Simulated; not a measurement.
# C₃H₉NSi: geometry optimisation

The task: find the minimum of C₃H₉NSi nearest to the start.

The runs use an electronic-structure code; RKS PBE-D4/def2-SVP.

## Step 1: The system as given

14 atoms, charge 0, spin multiplicity 1.

Atoms are counted from 1 here; the program's logs count them from 0.

Bond lengths: C1–N2 1.433 Å, C1–H6 1.118 Å, C1–H7 1.109 Å, C1–H8 1.117 Å, N2–C3 1.467 Å, N2–Si5 1.746 Å, C3–C4 1.562 Å, C3–H9 1.119 Å, C3–H10 1.119 Å, C4–Si5 1.906 Å, C4–H11 1.107 Å, C4–H12 1.106 Å, Si5–H13 1.515 Å, Si5–H14 1.514 Å. Angles: N2–C1–H6 112.7°, N2–C1–H7 110.3°, N2–C1–H8 112.2°, H6–C1–H7 107.3°, H6–C1–H8 106.8°, H7–C1–H8 107.2°, C1–N2–C3 122.6°, C1–N2–Si5 141.6°, C3–N2–Si5 95.7°, N2–C3–C4 99.4°, N2–C3–H9 112.7°, N2–C3–H10 112.6°, C4–C3–H9 112.6°, C4–C3–H10 113.0°, H9–C3–H10 106.7°, C3–C4–Si5 86.5°, C3–C4–H11 113.8°, C3–C4–H12 114.1° and more.

Coordinates:

```xyz
14
C3H9NSi
C    -1.82098    0.48518   -0.54975
N    -0.51507    0.18704   -0.04071
C     0.38126   -0.77897   -0.68456
C     1.61659   -0.64940    0.26206
Si    0.61698    0.67898    1.19423
H    -1.79341    0.91492   -1.58173
H    -2.32872    1.22477    0.10140
H    -2.47448   -0.42007   -0.59329
H     0.62106   -0.50643   -1.74309
H    -0.04536   -1.81286   -0.70813
H     1.84236   -1.57147    0.83090
H     2.53952   -0.30755   -0.24357
H     1.12211    2.10654    1.15202
H     0.22514    0.42012    2.63312
```

## Step 2: Relaxation

Contents of input.yaml:

```yaml
crystal:
  periodic: [false, false, false]
  atoms:
    - { symbol: C, position_ang: [-1.820984, 0.485184, -0.549747] }
    - { symbol: "N", position_ang: [-0.515075, 0.187043, -0.040712] }
    - { symbol: C, position_ang: [0.381264, -0.778971, -0.684557] }
    - { symbol: C, position_ang: [1.616593, -0.649402, 0.262056] }
    - { symbol: Si, position_ang: [0.616983, 0.678978, 1.194225] }
    - { symbol: H, position_ang: [-1.793412, 0.914916, -1.581725] }
    - { symbol: H, position_ang: [-2.328716, 1.224772, 0.101404] }
    - { symbol: H, position_ang: [-2.474479, -0.420073, -0.593286] }
    - { symbol: H, position_ang: [0.621056, -0.506425, -1.743092] }
    - { symbol: H, position_ang: [-0.04536, -1.81286, -0.708127] }
    - { symbol: H, position_ang: [1.84236, -1.571472, 0.830895] }
    - { symbol: H, position_ang: [2.539518, -0.307549, -0.243572] }
    - { symbol: H, position_ang: [1.122114, 2.106541, 1.152017] }
    - { symbol: H, position_ang: [0.225138, 0.420116, 2.633121] }
basis:
  gaussian: { orbitals: def2-SVP }
hamiltonian:
  xc: pbe
  dispersion: d4
output:
  forces: true
relax:
  f_tol: 0.003
  max_steps: 120
```

Run with:

```console
$ dft run input.yaml --threads 1 --pin off --max-ram 2560MiB --backend cpu --events-out ev --progress --plain --runs-dir out
```

Standard output:

```text
Warning: RAYON_NUM_THREADS=1 ignored (pool sized by the plan → 1); use --threads N
The last accepted step is kept in <dir> (removed where the run ends without a failure and the disk answers)
Engine: dft, aarch64-unknown-linux-gnu
Functional definition: PBE
  parameter kappa = 0.804
  parameter beta = 0.06672455060314922
  exchange = pbe_x(kappa = kappa, mu = beta*pi^2/3)
  correlation = pbe_c(beta = beta)
1364 factors; their error is unknown
mean field evaluation 1: about -12595.8127 eV, gradient 7.1e1 eV
mean field evaluation 2: about -12553.9063 eV, gradient 1.4e2 eV
mean field evaluation 4: about -12608.3819 eV, gradient 1.2e1 eV
mean field evaluation 8: about -12608.7021 eV, gradient 1.5e-1 eV
mean field evaluation 16: about -12608.6167 eV, gradient 3.3e-4 eV
mean field -12608.61667597 eV, -463.3581164147 hartree, gradient 4.4e-5 eV, S^2 0.000000; 0 other end points of the search recorded, 0 dependent functions left out
the calculation of the forces begins
reference -12608.61671390 eV, -463.3581178085 hartree; 24, 24 occupied and 95, 95 virtual orbitals, 1364 factors
relax step   1: F+E_penalty+E_count = -12608.91778365 eV  Δ(F+E_penalty+E_count) = +0.000e0 eV  max|allowed force component| = 1.798e-2 eV/Å  Δτ_max = 0.0000 Å  (29 SCF iters, accepted)
these checks for a lower state are left out or cut short: starts, cluster_reference, orbital_swaps, neighbouring_geometries, increment
1364 factors; their error is unknown
mean field -12608.61675686 eV, -463.3581193870 hartree, gradient 1.0e-5 eV, S^2 0.000000; 0 other end points of the search recorded, 0 dependent functions left out
the calculation of the forces begins
reference -12608.61679479 eV, -463.3581207810 hartree; 24, 24 occupied and 95, 95 virtual orbitals, 1364 factors
relax step   2: F+E_penalty+E_count = -12608.91782458 eV  Δ(F+E_penalty+E_count) = -4.093e-5 eV  max|allowed force component| = 9.528e-3 eV/Å  Δτ_max = 0.0024 Å  (23 SCF iters, accepted)
these checks for a lower state are left out or cut short: starts, cluster_reference, orbital_swaps, neighbouring_geometries, increment
1364 factors; their error is unknown
mean field -12608.61682641 eV, -463.3581219432 hartree, gradient 2.2e-5 eV, S^2 0.000000; 0 other end points of the search recorded, 0 dependent functions left out
the calculation of the forces begins
reference -12608.61686435 eV, -463.3581233374 hartree; 24, 24 occupied and 95, 95 virtual orbitals, 1364 factors
relax step   3: F+E_penalty+E_count = -12608.91785701 eV  Δ(F+E_penalty+E_count) = -3.243e-5 eV  max|allowed force component| = 6.315e-3 eV/Å  Δτ_max = 0.0044 Å  (23 SCF iters, accepted)
these checks for a lower state are left out or cut short: starts, cluster_reference, orbital_swaps, neighbouring_geometries, increment
1364 factors; their error is unknown
mean field evaluation 32: about -12608.6984 eV, gradient 4.8e-1 eV
mean field -12608.61689603 eV, -463.3581245017 hartree, gradient 7.1e-6 eV, S^2 0.000000; 0 other end points of the search recorded, 0 dependent functions left out
the calculation of the forces begins
reference -12608.61693398 eV, -463.3581258964 hartree; 24, 24 occupied and 95, 95 virtual orbitals, 1364 factors
relax step   4: F+E_penalty+E_count = -12608.91789999 eV  Δ(F+E_penalty+E_count) = -4.297e-5 eV  max|allowed force component| = 1.139e-2 eV/Å  Δτ_max = 0.0086 Å  (33 SCF iters, accepted)
these checks for a lower state are left out or cut short: starts, cluster_reference, orbital_swaps, neighbouring_geometries, increment
1364 factors; their error is unknown
mean field -12608.61698968 eV, -463.3581279432 hartree, gradient 7.1e-6 eV, S^2 0.000000; 0 other end points of the search recorded, 0 dependent functions left out
the calculation of the forces begins
reference -12608.61702766 eV, -463.3581293388 hartree; 24, 24 occupied and 95, 95 virtual orbitals, 1364 factors
relax step   5: F+E_penalty+E_count = -12608.91796601 eV  Δ(F+E_penalty+E_count) = -6.603e-5 eV  max|allowed force component| = 1.520e-2 eV/Å  Δτ_max = 0.0175 Å  (32 SCF iters, accepted)
these checks for a lower state are left out or cut short: starts, cluster_reference, orbital_swaps, neighbouring_geometries, increment
1364 factors; their error is unknown
mean field -12608.61700965 eV, -463.3581286769 hartree, gradient 7.1e-6 eV, S^2 0.000000; 0 other end points of the search recorded, 0 dependent functions left out
the calculation of the forces begins
reference -12608.61704763 eV, -463.3581300730 hartree; 24, 24 occupied and 95, 95 virtual orbitals, 1364 factors
relax step   6: F+E_penalty+E_count = -12608.91800180 eV  Δ(F+E_penalty+E_count) = -3.579e-5 eV  max|allowed force component| = 1.762e-2 eV/Å  Δτ_max = 0.0196 Å  (32 SCF iters, accepted)
these checks for a lower state are left out or cut short: starts, cluster_reference, orbital_swaps, neighbouring_geometries, increment
1364 factors; their error is unknown
mean field -12608.61705212 eV, -463.3581302376 hartree, gradient 7.1e-6 eV, S^2 0.000000; 0 other end points of the search recorded, 0 dependent functions left out
the calculation of the forces begins
reference -12608.61709011 eV, -463.3581316340 hartree; 24, 24 occupied and 95, 95 virtual orbitals, 1364 factors
relax step   7: F+E_penalty+E_count = -12608.91804961 eV  Δ(F+E_penalty+E_count) = -4.781e-5 eV  max|allowed force component| = 1.461e-2 eV/Å  Δτ_max = 0.0052 Å  (33 SCF iters, accepted)
these checks for a lower state are left out or cut short: starts, cluster_reference, orbital_swaps, neighbouring_geometries, increment
1364 factors; their error is unknown
mean field evaluation 64: about -12608.6171 eV, gradient 1.6e-5 eV
mean field -12608.61705739 eV, -463.3581304313 hartree, gradient 1.6e-5 eV, S^2 0.000000; 0 other end points of the search recorded, 0 dependent functions left out
the calculation of the forces begins
reference -12608.61709538 eV, -463.3581318276 hartree; 24, 24 occupied and 95, 95 virtual orbitals, 1364 factors
relax step   8: F+E_penalty+E_count = -12608.91806961 eV  Δ(F+E_penalty+E_count) = -2.000e-5 eV  max|allowed force component| = 7.551e-3 eV/Å  Δτ_max = 0.0025 Å  (23 SCF iters, accepted)
these checks for a lower state are left out or cut short: starts, cluster_reference, orbital_swaps, neighbouring_geometries, increment
1364 factors; their error is unknown
mean field -12608.61705102 eV, -463.3581301975 hartree, gradient 7.1e-6 eV, S^2 0.000000; 0 other end points of the search recorded, 0 dependent functions left out
the calculation of the forces begins
reference -12608.61708902 eV, -463.3581315938 hartree; 24, 24 occupied and 95, 95 virtual orbitals, 1364 factors
relax step   9: F+E_penalty+E_count = -12608.91807606 eV  Δ(F+E_penalty+E_count) = -6.451e-6 eV  max|allowed force component| = 2.293e-3 eV/Å  Δτ_max = 0.0036 Å  (33 SCF iters, accepted)
1364 factors; their error is unknown
mean field -12608.61705102 eV, -463.3581301975 hartree, gradient 1.9e-5 eV, S^2 0.000000; 1 other end points of the search recorded, 0 dependent functions left out
the calculation of the forces begins
reference -12608.61708902 eV, -463.3581315938 hartree; 24, 24 occupied and 95, 95 virtual orbitals, 1364 factors
Total energy: -12608.91811406 eV, -463.3691940599 hartree
Atom 0 at    -1.819294     0.490776    -0.554573 Å, force    -0.001828    -0.000062    -0.000779 eV/Å
Atom 1 at    -0.503794     0.209443    -0.060428 Å, force     0.000433    -0.001101    -0.000430 eV/Å
Atom 2 at     0.382447    -0.777889    -0.685920 Å, force     0.000468     0.000505    -0.000150 eV/Å
Atom 3 at     1.620029    -0.643094     0.257099 Å, force    -0.001022    -0.000422     0.000550 eV/Å
Atom 4 at     0.613530     0.673197     1.199394 Å, force     0.000825     0.002293    -0.000777 eV/Å
Atom 5 at    -1.808524     0.870430    -1.605889 Å, force     0.000300    -0.000160     0.000551 eV/Å
Atom 6 at    -2.307575     1.266229     0.069526 Å, force     0.000055     0.000346     0.000251 eV/Å
Atom 7 at    -2.481595    -0.409586    -0.541914 Å, force     0.000283     0.000307     0.000095 eV/Å
Atom 8 at     0.620797    -0.530332    -1.750751 Å, force     0.000021    -0.000184     0.000169 eV/Å
Atom 9 at    -0.051962    -1.809010    -0.685598 Å, force     0.000016    -0.000074     0.000144 eV/Å
Atom 10 at     1.861381    -1.566567     0.817310 Å, force     0.000359    -0.000955    -0.000314 eV/Å
Atom 11 at     2.536175    -0.286431    -0.251215 Å, force     0.000093     0.000347     0.000605 eV/Å
Atom 12 at     1.115900     2.101447     1.192699 Å, force    -0.000311    -0.000042     0.000197 eV/Å
Atom 13 at     0.209485     0.382186     2.629159 Å, force     0.000307    -0.000798    -0.000113 eV/Å
Dipole moment:    -0.034959    -0.059000    -0.092642 e Å
```

Run time: 49 s. Hardware: 1 thread of Arm Neoverse V2, shared host; peak memory 0.17 GiB.

Step by step:

```
step  energy from step 1 (eV)  largest force component (eV/Å)
   1                   0.0000                          0.0180
   2                   0.0000                          0.0095
   3                  -0.0001                          0.0063
   4                  -0.0001                          0.0114
   5                  -0.0002                          0.0152
   6                  -0.0002                          0.0176
   7                  -0.0003                          0.0146
   8                  -0.0003                          0.0076
   9                  -0.0003                          0.0023
```

Bonds that changed most:

```
   bond  before (Å)  after (Å)  change (Å)
Si5–H13       1.515      1.514      -0.001
 N2–Si5       1.746      1.747      +0.001
  C1–H8       1.117      1.118      +0.000
  C1–H6       1.118      1.118      -0.000
Si5–H14       1.514      1.514      +0.000
 C4–H12       1.106      1.107      +0.000
 C4–Si5       1.906      1.906      +0.000
  C1–H7       1.109      1.109      +0.000
```

## Step 3: Summary of results

| quantity | value |
| --- | --- |
| energy gained | 0.0003 eV |
| root mean square move | 0.033 Å |
| dipole moment | 0.55 D |

In words: Bond lengths: C1–N2 1.433 Å, C1–H6 1.118 Å, C1–H7 1.109 Å, C1–H8 1.118 Å, N2–C3 1.467 Å, N2–Si5 1.747 Å, C3–C4 1.562 Å, C3–H9 1.119 Å, C3–H10 1.119 Å, C4–Si5 1.906 Å, C4–H11 1.107 Å, C4–H12 1.107 Å, Si5–H13 1.514 Å, Si5–H14 1.514 Å. Angles: N2–C1–H6 112.5°, N2–C1–H7 110.3°, N2–C1–H8 112.4°, H6–C1–H7 107.2°, H6–C1–H8 106.9°, H7–C1–H8 107.2°, C1–N2–C3 122.7°, C1–N2–Si5 141.6°, C3–N2–Si5 95.7°, N2–C3–C4 99.4°, N2–C3–H9 112.7°, N2–C3–H10 112.7°, C4–C3–H9 112.8°, C4–C3–H10 112.8°, H9–C3–H10 106.7°, C3–C4–Si5 86.5°, C3–C4–H11 114.0°, C3–C4–H12 114.0° and more. No frequencies were computed here.
